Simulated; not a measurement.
# Zn2B3: a trial structure relaxed, part 2 of 3

Aim: relax Zn2B3 from this start, corundum type (R-3c, No. 167), and see where it ends.

DFT PBE, scalar-relativistic, plane waves, PAW. Earlier steps stand in the parts before.

## (3) Rough relaxation on the coarse mesh

Contents of input.yaml:

```yaml
crystal:
  lattice:
    - [2.4859016717, 1.4352359993, 4.5247143518]
    - [-2.4859016717, 1.4352359993, 4.5247143518]
    - [0.0, -2.8704719987, 4.5247143518]
  atoms:
    - { symbol: Zn, position: [0.85218, 0.85218, 0.85218] }
    - { symbol: Zn, position: [0.64782, 0.64782, 0.64782] }
    - { symbol: Zn, position: [0.14782, 0.14782, 0.14782] }
    - { symbol: Zn, position: [0.35218, 0.35218, 0.35218] }
    - { symbol: B, position: [0.05625, 0.44375, 0.75] }
    - { symbol: B, position: [0.75, 0.05625, 0.44375] }
    - { symbol: B, position: [0.44375, 0.75, 0.05625] }
    - { symbol: B, position: [0.94375, 0.55625, 0.25] }
    - { symbol: B, position: [0.25, 0.94375, 0.55625] }
    - { symbol: B, position: [0.55625, 0.25, 0.94375] }
basis:
  ecutwfc: 420
kpoints:
  mp_grid: { grid: [6, 6, 6] }
hamiltonian:
  xc: pbe
scf:
  occupations: { method: gaussian, width: 0.1 }
  lower_state_search: "off"
output:
  forces: true
  stress: true
  eigenvalues: true
relax:
  adjacent_minimum: "off"
  f_tol: 0.04
  max_steps: 70
  cell: { stress_tol: 0.4 }
```

Run with:

```console
> dft run input.yaml --threads 1 --pin off --max-ram 2560MiB --backend cpu --events-out ev --progress --plain --runs-dir out
```

Log:

```text
Warning: RAYON_NUM_THREADS=1 ignored (pool sized by the plan → 1); use --threads N
Engine: dft, x86_64-unknown-linux-gnu
Pseudopotentials: kind: paw
Pseudopotential: Zn, paw, valence charge 12, recommended cutoff 420 eV (normal), Zn.paw
Pseudopotential: B, paw, valence charge 3, recommended cutoff 420 eV (normal), B.paw
Functional definition: PBE
  parameter kappa = 0.804
  parameter beta = 0.06672455060314922
  exchange = pbe_x(kappa = kappa, mu = beta*pi^2/3)
  correlation = pbe_c(beta = beta)
Crystal: 10 atoms, lattice volume = 96.861 Å³
Basis set: ecut = 420 eV, 1887 PW (Γ), exchange–correlation on 72×72×72 points (8 copies of the dense FFT grid, shifted against one another)
Bands: 43, of which v1, the nominal top of the filled ones, is band 33 counted from 1 (32 counted from 0)
Symmetry: 12 space group operations
Space group: R-3c (ITA 167), of the structure as read, at distance tolerance 4.6e-5 Å
k-points: 32 of 216
Non-local potential: Zn, projectors of the file, l = 0: 2, l = 1: 2, l = 2: 3, l = 3: 1
Non-local potential: B, projectors of the file, l = 0: 2, l = 1: 2, l = 2: 1
PAW form: soft (Blöchl's): semilocal exchange-correlation on the pseudo side does not see the compensation charge
PAW one-centre angular grid: Zn, 590 points (default); XC on 64 Gauss nodes
PAW one-centre angular grid: B, 110 points (default); XC on 64 Gauss nodes
Initial density: superposition of atomic densities (neutral atoms: chi_scale 0, normalization atom), corrected by the library's trained network
Initial wavefunctions: pseudopotential atomic-orbital guess
Functional: x = pbe(κ = 0.804, μ = 0.2195149727645171), c = pbe(β = 0.06672455060314922)
SCF iter   1: F=—  HF=-14192.738565 eV  |F-HF|=—  |Δ(HF+E_count)|=         —  Δρ=4.75e-3  dr2=1.44e-2  ethr=1.77e-3  ⟨swp⟩=6.7  Hψ=6096  notcnv=0
preconditioner: auto → Kerker (q_TF=auto, 2.559 Å⁻¹)  [metal: Δε(μ)=0.041 eV  Ē_g=10.020 eV  σ=0.100 eV  W_gap=0.22  n_scr=26 (ndim 8)  ℏωp=30.7 eV  f_vac=0.000  D(μ)=4.30/eV (n_scr^D=34)]
SCF iter   2: F=—  HF=-14192.737609 eV  |F-HF|=—  |Δ(HF+E_count)|=   9.56e-4  Δρ=2.97e-3  dr2=6.09e-3  ethr=2.19e-5  ⟨swp⟩=2.7  Hψ=2652  notcnv=0  defer=1
SCF iter   3: F=—  HF=-14192.739100 eV  |F-HF|=—  |Δ(HF+E_count)|=   1.49e-3  Δρ=2.88e-3  dr2=4.83e-3  ethr=9.22e-6  ⟨swp⟩=2.0  Hψ=2283  notcnv=0  defer=1
SCF iter   4: F=—  HF=-14192.737422 eV  |F-HF|=—  |Δ(HF+E_count)|=   1.68e-3  Δρ=5.16e-4  dr2=2.82e-4  ethr=7.32e-6  ⟨swp⟩=2.1  Hψ=1999  notcnv=0  defer=1
SCF iter   5: F=—  HF=-14192.737332 eV  |F-HF|=—  |Δ(HF+E_count)|=   8.97e-5  Δρ=1.14e-4  dr2=1.29e-5  ethr=4.27e-7  ⟨swp⟩=2.9  Hψ=2386  notcnv=0  defer=1
SCF iter   6: F=—  HF=-14192.737342 eV  |F-HF|=—  |Δ(HF+E_count)|=   9.60e-6  Δρ=8.61e-5  dr2=5.05e-6  ethr=1.95e-8  ⟨swp⟩=2.3  Hψ=2297  notcnv=0  defer=1
SCF iter   7: F=—  HF=-14192.737342 eV  |F-HF|=—  |Δ(HF+E_count)|=   5.89e-7  Δρ=1.46e-5  dr2=3.47e-7  ethr=7.65e-9  ⟨swp⟩=2.9  Hψ=2368  notcnv=0  defer=1
SCF iter   8: F=-14192.737342 eV  HF=-14192.737342 eV  |F-HF|=3.61e-9  |Δ(HF+E_count)|=   1.36e-8  Δρ=4.94e-6  dr2=3.27e-8  ethr=1.52e-10  ⟨swp⟩=7.4  Hψ=5701  notcnv=0
SCF 1 converged in 8 iterations: F = -14192.737342 eV  dr2 = 3.27e-8
relax step   1: F+E_penalty+E_count = -14192.73734222 eV  Δ(F+E_penalty+E_count) = +0.000e0 eV  max|allowed force component| = 6.594e-1 eV/Å  Δτ_max = 0.0000 Å  P = +40.298 GPa  Ω = 96.861 Å³  (8 SCF iters, dr2 threshold 1.00e-7 eV, accepted)
Crystal: 10 atoms, lattice volume = 106.007 Å³
Basis set: ecut = 420 eV, 2049 PW (Γ), exchange–correlation on 72×72×72 points (8 copies of the dense FFT grid, shifted against one another)
Initial density: handed on by an earlier stage of this run
Initial wavefunctions: those handed on with the density
iter 1 solved again at ethr=8.63e-4 eV; its pass at ethr=3.10e-3 eV (dr2=5.70e-1 eV) is discarded
SCF iter   1: F=—  HF=-14195.173901 eV  |F-HF|=—  |Δ(HF+E_count)|=         —  Δρ=2.63e-2  dr2=5.71e-1  ethr=8.63e-4  ⟨swp⟩=1.3  Hψ=8181  notcnv=0
preconditioner: auto → Kerker (q_TF=auto, 2.521 Å⁻¹)  [metal: Δε(μ)=0.067 eV  Ē_g=9.837 eV  σ=0.100 eV  W_gap=0.34  n_scr=26 (ndim 8)  ℏωp=29.3 eV  f_vac=0.000  D(μ)=2.71/eV (n_scr^D=14)]
SCF iter   2: F=—  HF=-14195.047467 eV  |F-HF|=—  |Δ(HF+E_count)|=   1.26e-1  Δρ=7.56e-3  dr2=3.21e-2  ethr=8.63e-4  ⟨swp⟩=3.1  Hψ=2993  notcnv=0
SCF iter   3: F=—  HF=-14195.011942 eV  |F-HF|=—  |Δ(HF+E_count)|=   3.55e-2  Δρ=6.02e-3  dr2=3.85e-2  ethr=4.87e-5  ⟨swp⟩=2.0  Hψ=2859  notcnv=0  defer=123
SCF iter   4: F=—  HF=-14195.001751 eV  |F-HF|=—  |Δ(HF+E_count)|=   1.02e-2  Δρ=1.95e-3  dr2=3.94e-3  ethr=4.87e-5  ⟨swp⟩=3.0  Hψ=2585  notcnv=0  defer=123
SCF iter   5: F=—  HF=-14195.001516 eV  |F-HF|=—  |Δ(HF+E_count)|=   2.35e-4  Δρ=6.39e-4  dr2=4.55e-4  ethr=5.97e-6  ⟨swp⟩=2.5  Hψ=2483  notcnv=0  defer=123
SCF iter   6: F=—  HF=-14195.001461 eV  |F-HF|=—  |Δ(HF+E_count)|=   5.48e-5  Δρ=8.98e-5  dr2=9.46e-6  ethr=6.89e-7  ⟨swp⟩=2.0  Hψ=2272  notcnv=0  defer=123
SCF iter   7: F=-14195.001462 eV  HF=-14195.001462 eV  |F-HF|=4.43e-8  |Δ(HF+E_count)|=   5.72e-7  Δρ=2.10e-5  dr2=6.81e-7  ethr=1.52e-9  ⟨swp⟩=8.1  Hψ=7718  notcnv=0
SCF 2 converged in 7 iterations: F = -14195.001462 eV  dr2 = 6.81e-7
relax step   2: F+E_penalty+E_count = -14195.00146190 eV  Δ(F+E_penalty+E_count) = -2.264e0 eV  max|allowed force component| = 7.005e-1 eV/Å  Δτ_max = 0.0358 Å  P = +19.010 GPa  Ω = 106.007 Å³  energy of the carried Pulay correction = -1.490e-2 eV  (7 SCF iters, dr2 threshold 1.00e-6 eV, accepted)
Crystal: 10 atoms, lattice volume = 113.549 Å³
Basis set: ecut = 420 eV, 2199 PW (Γ), exchange–correlation on 72×72×72 points (8 copies of the dense FFT grid, shifted against one another)
iter 1 solved again at ethr=5.29e-4 eV; its pass at ethr=3.10e-3 eV (dr2=3.49e-1 eV) is discarded
SCF iter   1: F=—  HF=-14196.279950 eV  |F-HF|=—  |Δ(HF+E_count)|=         —  Δρ=2.01e-2  dr2=3.51e-1  ethr=5.29e-4  ⟨swp⟩=1.4  Hψ=8765  notcnv=0
preconditioner: auto → Kerker (q_TF=auto, 2.492 Å⁻¹)  [metal: Δε(μ)=0.076 eV  Ē_g=9.400 eV  σ=0.100 eV  W_gap=0.40  n_scr=26 (ndim 8)  ℏωp=28.3 eV  f_vac=0.000  D(μ)=2.34/eV (n_scr^D=14)]
SCF iter   2: F=—  HF=-14196.200762 eV  |F-HF|=—  |Δ(HF+E_count)|=   7.92e-2  Δρ=7.09e-3  dr2=3.10e-2  ethr=5.29e-4  ⟨swp⟩=3.0  Hψ=2944  notcnv=0
SCF iter   3: F=—  HF=-14196.178737 eV  |F-HF|=—  |Δ(HF+E_count)|=   2.20e-2  Δρ=5.16e-3  dr2=2.69e-2  ethr=4.70e-5  ⟨swp⟩=2.0  Hψ=2853  notcnv=0  defer=33
SCF iter   4: F=—  HF=-14196.170952 eV  |F-HF|=—  |Δ(HF+E_count)|=   7.79e-3  Δρ=1.27e-3  dr2=6.36e-4  ethr=4.08e-5  ⟨swp⟩=2.0  Hψ=2310  notcnv=0  defer=33
SCF iter   5: F=—  HF=-14196.171774 eV  |F-HF|=—  |Δ(HF+E_count)|=   8.23e-4  Δρ=2.70e-4  dr2=6.81e-5  ethr=9.64e-7  ⟨swp⟩=2.0  Hψ=2253  notcnv=0  defer=33
SCF iter   6: F=—  HF=-14196.171762 eV  |F-HF|=—  |Δ(HF+E_count)|=   1.24e-5  Δρ=5.63e-5  dr2=2.73e-6  ethr=1.03e-7  ⟨swp⟩=2.0  Hψ=2299  notcnv=0  defer=33
SCF iter   7: F=-14196.171764 eV  HF=-14196.171764 eV  |F-HF|=2.14e-9  |Δ(HF+E_count)|=   1.71e-6  Δρ=2.43e-5  dr2=6.74e-7  ethr=1.52e-9  ⟨swp⟩=9.0  Hψ=6760  notcnv=0
SCF 3 converged in 7 iterations: F = -14196.171764 eV  dr2 = 6.74e-7
relax step   3: F+E_penalty+E_count = -14196.17176374 eV  Δ(F+E_penalty+E_count) = -1.170e0 eV  max|allowed force component| = 4.293e-1 eV/Å  Δτ_max = 0.0659 Å  P = +5.733 GPa  Ω = 113.549 Å³  energy of the carried Pulay correction = -2.621e-2 eV  (7 SCF iters, dr2 threshold 1.00e-6 eV, accepted)
[... from here on, the SCF cycles and remarks between the steps are left out ...]
relax step   4: F+E_penalty+E_count = -14196.32800513 eV  Δ(F+E_penalty+E_count) = -1.562e-1 eV  max|allowed force component| = 1.498e-1 eV/Å  Δτ_max = 0.0686 Å  P = +0.387 GPa  Ω = 117.820 Å³  energy of the carried Pulay correction = -3.227e-2 eV  (7 SCF iters, dr2 threshold 1.00e-6 eV, accepted)
relax step   5: F+E_penalty+E_count = -14196.33480284 eV  Δ(F+E_penalty+E_count) = -6.798e-3 eV  max|allowed force component| = 9.827e-3 eV/Å  Δτ_max = 0.0133 Å  P = +0.399 GPa  Ω = 117.942 Å³  energy of the carried Pulay correction = -3.244e-2 eV  (6 SCF iters, dr2 threshold 1.00e-6 eV, accepted)
relax step   6: F+E_penalty+E_count = -14196.33474839 eV  Δ(F+E_penalty+E_count) = +5.445e-5 eV  max|allowed force component| = 2.043e-2 eV/Å  Δτ_max = 0.0025 Å  P = +0.018 GPa  Ω = 118.351 Å³  energy of the carried Pulay correction = -3.301e-2 eV  (5 SCF iters, dr2 threshold 4.87e-7 eV, accepted)
relax step   7: F+E_penalty+E_count = -14196.42542235 eV  Δ(F+E_penalty+E_count) = -9.067e-2 eV  max|allowed force component| = 1.791e-2 eV/Å  Δτ_max = 0.0000 Å  P = +0.780 GPa  Ω = 118.351 Å³  stress off target by 1.12e0 GPa  SCF on the basis re-selected at this cell (its energy is not comparable with the rows above)  (7 SCF iters)
relax step   8: F+E_penalty+E_count = -14196.43222313 eV  Δ(F+E_penalty+E_count) = -6.801e-3 eV  max|allowed force component| = 1.554e-2 eV/Å  Δτ_max = 0.0096 Å  P = +0.036 GPa  Ω = 119.062 Å³  energy of the carried Pulay correction = -6.590e-4 eV  (5 SCF iters, dr2 threshold 1.00e-6 eV, accepted)
relax step   9: F+E_penalty+E_count = -14196.44148846 eV  Δ(F+E_penalty+E_count) = -9.265e-3 eV  max|allowed force component| = 4.281e-2 eV/Å  Δτ_max = 0.0285 Å  P = -0.621 GPa  Ω = 119.471 Å³  energy of the carried Pulay correction = -8.632e-4 eV  (6 SCF iters, dr2 threshold 5.39e-7 eV, accepted)
relax step  10: F+E_penalty+E_count = -14196.53435158 eV  Δ(F+E_penalty+E_count) = -9.286e-2 eV  max|allowed force component| = 2.075e-1 eV/Å  Δτ_max = 0.0731 Å  P = -1.405 GPa  Ω = 118.857 Å³  energy of the carried Pulay correction = +3.352e-4 eV  (7 SCF iters, dr2 threshold 1.00e-6 eV, accepted)
relax step  11: F+E_penalty+E_count = -14196.75694478 eV  Δ(F+E_penalty+E_count) = -2.226e-1 eV  max|allowed force component| = 5.441e-1 eV/Å  Δτ_max = 0.0689 Å  P = -1.371 GPa  Ω = 116.526 Å³  energy of the carried Pulay correction = +3.139e-3 eV  (7 SCF iters, dr2 threshold 1.00e-6 eV, accepted)
relax step  12: F+E_penalty+E_count = -14197.08736769 eV  Δ(F+E_penalty+E_count) = -3.304e-1 eV  max|allowed force component| = 8.100e-1 eV/Å  Δτ_max = 0.0787 Å  P = -1.580 GPa  Ω = 113.656 Å³  energy of the carried Pulay correction = +6.096e-3 eV  (7 SCF iters, dr2 threshold 1.00e-6 eV, accepted)
relax step  13: F+E_penalty+E_count = -14197.37629665 eV  Δ(F+E_penalty+E_count) = -2.889e-1 eV  max|allowed force component| = 4.011e-1 eV/Å  Δτ_max = 0.1337 Å  P = +0.062 GPa  Ω = 108.290 Å³  energy of the carried Pulay correction = +1.020e-2 eV  (7 SCF iters, dr2 threshold 1.00e-6 eV, accepted)
relax step  14: F+E_penalty+E_count = -14197.39982229 eV  Δ(F+E_penalty+E_count) = -2.353e-2 eV  max|allowed force component| = 6.820e-2 eV/Å  Δτ_max = 0.0666 Å  P = +0.432 GPa  Ω = 107.821 Å³  energy of the carried Pulay correction = +1.036e-2 eV  (6 SCF iters, dr2 threshold 1.00e-6 eV, accepted)
relax step  15: F+E_penalty+E_count = -14197.41066446 eV  Δ(F+E_penalty+E_count) = -1.084e-2 eV  max|allowed force component| = 1.608e-2 eV/Å  Δτ_max = 0.0130 Å  P = -0.129 GPa  Ω = 108.152 Å³  energy of the carried Pulay correction = +1.024e-2 eV  (5 SCF iters, dr2 threshold 1.00e-6 eV, accepted)
Basis set: ecut = 420 eV, 2093 PW (Γ), exchange–correlation on 72×72×72 points (8 copies of the dense FFT grid, shifted against one another)
iter 1 solved again at ethr=1.93e-7 eV; its pass at ethr=3.10e-3 eV (dr2=1.28e-4 eV) is discarded
SCF iter   1: F=—  HF=-14197.425770 eV  |F-HF|=—  |Δ(HF+E_count)|=         —  Δρ=1.17e-3  dr2=4.94e-5  ethr=1.93e-7  ⟨swp⟩=3.0  Hψ=9379  notcnv=0
preconditioner: auto → Kerker (q_TF=auto, 2.513 Å⁻¹)  [metal: Δε(μ)=0.037 eV  Ē_g=9.331 eV  σ=0.100 eV  W_gap=0.21  n_scr=26 (ndim 8)  ℏωp=29.0 eV  f_vac=0.000  D(μ)=4.60/eV (n_scr^D=50)]
SCF iter   2: F=—  HF=-14197.428657 eV  |F-HF|=—  |Δ(HF+E_count)|=   2.89e-3  Δρ=6.45e-4  dr2=4.90e-5  ethr=7.49e-8  ⟨swp⟩=2.0  Hψ=2342  notcnv=0
SCF iter   3: F=—  HF=-14197.429497 eV  |F-HF|=—  |Δ(HF+E_count)|=   8.40e-4  Δρ=2.34e-4  dr2=2.20e-6  ethr=7.43e-8  ⟨swp⟩=2.1  Hψ=2138  notcnv=0
SCF iter   4: F=—  HF=-14197.429640 eV  |F-HF|=—  |Δ(HF+E_count)|=   1.43e-4  Δρ=2.02e-5  dr2=8.61e-8  ethr=3.33e-9  ⟨swp⟩=2.0  Hψ=2435  notcnv=0
SCF iter   5: F=—  HF=-14197.429641 eV  |F-HF|=—  |Δ(HF+E_count)|=   8.83e-7  Δρ=9.61e-6  dr2=3.07e-8  ethr=1.30e-10  ⟨swp⟩=2.0  Hψ=2369  notcnv=0
SCF iter   6: F=-14197.429641 eV  HF=-14197.429641 eV  |F-HF|=4.77e-10  |Δ(HF+E_count)|=   9.27e-8  Δρ=8.26e-7  dr2=3.46e-10  ethr=9.70e-12  ⟨swp⟩=3.1  Hψ=5767  notcnv=0
SCF 16 converged in 6 iterations: F = -14197.429641 eV  dr2 = 3.46e-10
relax step  16: F+E_penalty+E_count = -14197.42964118 eV  Δ(F+E_penalty+E_count) = -1.898e-2 eV  max|allowed force component| = 1.743e-2 eV/Å  Δτ_max = 0.0000 Å  P = +0.130 GPa  Ω = 108.152 Å³  stress off target by 2.80e-1 GPa  SCF on the basis re-selected at this cell (its energy is not comparable with the rows above)  (6 SCF iters)
basis re-selected at this cell: Δ(F+E_penalty+E_count) = -1.898e-2 eV, ΔP = +0.259 GPa vs the last step (what re-selecting the basis moved, of the pressure what is left beyond the Pulay correction that the steps carried, after the strain that the cell walked since its last selection, with what the two solves' SCF thresholds leave and, on support functions, any second-order correction that the steps lacked; it is no measure of the basis error at this ecutwfc). The dense FFT grid was sized anew with the basis: this SCF ran on 36×36×36 points, the steps before it on 40×40×40, so part of this shift can come from that change (see relax.cell in the input reference). This SCF's stress stands 2.80e-1 GPa from its target on what of the cell is left free (relax.cell.stress_tol is 4.00e-1 GPa) and its largest allowed force component is 1.74e-2 eV/Å (relax.f_tol is 4.00e-2 eV/Å): within both
SCF converged after 6 iterations
Free energy (F): -14197.429641 eV
Harris-Foulkes:  -14197.429641 eV  (|F-HF|=4.77e-10)
Internal energy: -14197.406635 eV  (E = F + TS)
E sigma→0 (E₀):  -14197.418138 eV
Entropy (-TS):   -0.023006 eV (-2.301 meV/atom)
Fermi energy:    9.985086 eV
--- Per-component energies (eV) ---
  E_band       = 215.505170
  E_kinetic    = 773.067106
  E_local      = -6935.403985  (includes V_loc(G=0)·N_el)
  E_nonlocal   = 2503.565103
  E_hartree    = 2926.083545
  E_xc         = -737.272863
  E_vxc        = -431.407736  (∫ρ·V_xc dr)
  E_paw        = -7749.238208  (= ΣΔE_a)
  E_vpaw       = -1546.482186  (= ΣTr[D̂ρ^β])
  E_aug_tail   = -0.001432  (compensation charges beyond the density's cutoff)
  E_ewald      = -4978.205901
  E_smearing   = -0.023006  (= −TS)
  E_closure    = 0.000000  (closes the sum)
  Σ components = -14197.429641   (vs F -14197.429641, Δ=0.00e0)
--- Forces (eV/Å), atoms counted from 1 ---
  atom   1  Zn     0.00000000    -0.00000000     0.00020710
  atom   2  Zn    -0.00000000     0.00000000    -0.00020710
  atom   3  Zn    -0.00000000     0.00000000    -0.00020710
  atom   4  Zn     0.00000000    -0.00000000     0.00020710
  atom   5  B      0.01743378    -0.00000000     0.00000000
  atom   6  B     -0.00871689     0.01509810     0.00000000
  atom   7  B     -0.00871689    -0.01509810    -0.00000000
  atom   8  B     -0.01743378     0.00000000    -0.00000000
  atom   9  B      0.00871689    -0.01509810    -0.00000000
  atom  10  B      0.00871689     0.01509810     0.00000000
  max |Σ_I F_I| component: 7.81e-17 eV/Å
--- Stress (GPa, compression-positive) ---
        0.279891      -0.000000      -0.000000
       -0.000000       0.279891       0.000000
       -0.000000       0.000000      -0.169322
  P = ⅓ Tr σ = 0.1302 GPa (1.302 kbar)
--- Band table (eV; the first three rows and the last of 32) ---
  k-point 0: bands = ["-2.6236", "1.1940", "1.1940", "1.2108", "1.2108", "1.6241", "1.7450", "1.7450", "1.7746", "1.7746", "1.9224", "1.9866", "2.1870", "2.1870", "2.2281", "2.2281", "2.3671", "2.3671", "2.5307", "2.5307", "2.6049", "3.5068", "4.2624", "4.2624", "4.3466", "4.6454", "4.6454", "6.5173", "6.5173", "7.5461", "8.3187", "8.7783", "8.7783", "8.7918", "8.8281", "11.2270", "11.2270", "11.2985", "11.2985", "15.1360", "15.1360", "15.9186", "15.9186"]
  k-point 1: bands = ["-2.4504", "0.9045", "1.1989", "1.2129", "1.2404", "1.6365", "1.6866", "1.7178", "1.7359", "1.8302", "1.8616", "2.0785", "2.1395", "2.1617", "2.2129", "2.2254", "2.3640", "2.3679", "2.5103", "2.5198", "2.5588", "2.9107", "3.9954", "4.1919", "4.5754", "4.9720", "5.7720", "6.2623", "6.4661", "6.9015", "7.8115", "9.1048", "9.2618", "9.5072", "9.7325", "10.0129", "10.2124", "12.2150", "12.3573", "14.5057", "14.6821", "15.4076", "15.7042"]
  k-point 2: bands = ["-1.9375", "-0.0536", "1.2037", "1.2228", "1.3539", "1.6056", "1.6704", "1.6764", "1.7677", "1.7891", "1.9411", "2.0026", "2.0173", "2.1566", "2.2238", "2.2431", "2.3485", "2.3916", "2.4516", "2.4812", "2.5110", "2.5577", "4.1820", "4.2551", "5.1214", "5.3897", "5.3956", "5.6748", "6.7407", "7.0635", "8.2463", "8.2560", "8.6257", "9.9027", "10.8336", "11.0571", "11.5041", "12.6671", "12.9565", "13.4107", "13.6733", "14.3804", "14.7388"]
  k-point 31: bands = ["-0.0348", "-0.0348", "1.1635", "1.1635", "1.1635", "1.1635", "1.6628", "1.6628", "1.8512", "1.8512", "1.8512", "1.8512", "2.1154", "2.1154", "2.1154", "2.1154", "2.4364", "2.4364", "2.4364", "2.4364", "2.6653", "2.6653", "3.3010", "3.3010", "3.6076", "3.6076", "3.6076", "3.6076", "9.7520", "9.7520", "9.7520", "9.7520", "10.9432", "10.9432", "12.2517", "12.2517", "12.2517", "12.2517", "13.4623", "13.4623", "14.1807", "14.1807", "14.1807"]
--- Relaxed structure (14 steps of the walk, 14 accepted, 2 SCFs on fresh bases) ---
  F+E_penalty+E_count = -14197.42964118 eV   max|allowed force component| = 1.743e-2 eV/Å   (the final SCF, on the basis selected at the relaxed cell)
  cell:  # Å, volume = 108.1517 Å³
    - [3.012318159728112, 1.7391627003911496, 3.4406539853736504]
    - [-3.012318159728112, 1.7391627003911496, 3.4406539853736504]
    - [4.663432079810083e-33, -3.4783254008203217, 3.4406539853544325]
  atoms:
    - { symbol: Zn, position: [0.8754918350099324, 0.8754918350099324, 0.8754918350099323] }
    - { symbol: Zn, position: [0.6245081649900678, 0.6245081649900678, 0.6245081649900678] }
    - { symbol: Zn, position: [0.12450816499006778, 0.12450816499006778, 0.12450816499006778] }
    - { symbol: Zn, position: [0.37549183500993216, 0.37549183500993216, 0.3754918350099321] }
    - { symbol: B, position: [0.05501442390203898, 0.4449855760979613, 0.7500000000000001] }
    - { symbol: B, position: [0.7500000000000002, 0.05501442390203887, 0.44498557609796124] }
    - { symbol: B, position: [0.4449855760979612, 0.75, 0.05501442390203881] }
    - { symbol: B, position: [0.9449855760979611, 0.5550144239020388, 0.2499999999999999] }
    - { symbol: B, position: [0.24999999999999978, 0.9449855760979612, 0.5550144239020388] }
    - { symbol: B, position: [0.5550144239020389, 0.25, 0.9449855760979611] }
```

Wall time 4 min (1 thread of Intel Xeon Platinum 8259CL at 2.50GHz (Skylake/Cascade Lake), shared host); peak memory 0.52 GiB.

The steps of the relaxation:

```csv
step,E - E(step 1) (eV/cell),largest force component (eV/Å),pressure (GPa),volume (Å³)
1,0.0000,0.6594,40.30,96.86
2,-2.2641,0.7005,19.01,106.01
3,-3.4344,0.4293,5.73,113.55
4,-3.5907,0.1498,0.39,117.82
5,-3.5975,0.0098,0.40,117.94
6,-3.5974,0.0204,0.02,118.35
7,-3.6881,0.0179,0.78,118.35
8,-3.6949,0.0155,0.04,119.06
9,-3.7041,0.0428,-0.62,119.47
10,-3.7970,0.2075,-1.40,118.86
11,-4.0196,0.5441,-1.37,116.53
12,-4.3500,0.8100,-1.58,113.66
13,-4.6390,0.4011,0.06,108.29
14,-4.6625,0.0682,0.43,107.82
15,-4.6733,0.0161,-0.13,108.15
16,-4.6923,0.0174,0.13,108.15
```

Step 1 is the start. Steps 7, 16 each repeat the geometry before them on a plane-wave basis chosen anew, so the energy can jump there without any move.

Lengths and angles in the start's conventional setting:

|  | before | after | change |
| --- | --- | --- | --- |
| a (Å) | 4.972 | 6.025 | +21.2 % |
| b (Å) | 4.972 | 6.025 | +21.2 % |
| c (Å) | 13.574 | 10.322 | -24.0 % |
| volume (Å³/atom) | 9.69 | 10.82 | +11.7 % |
| shortest distance (Å) | 1.938 | 2.141 | +10.5 % |
| space group (0.01 Å) | R-3c | R-3c | same |

The run keeps the 12 symmetry operations of the start, so it could not have lowered the symmetry.

[end of part 2 of 3]
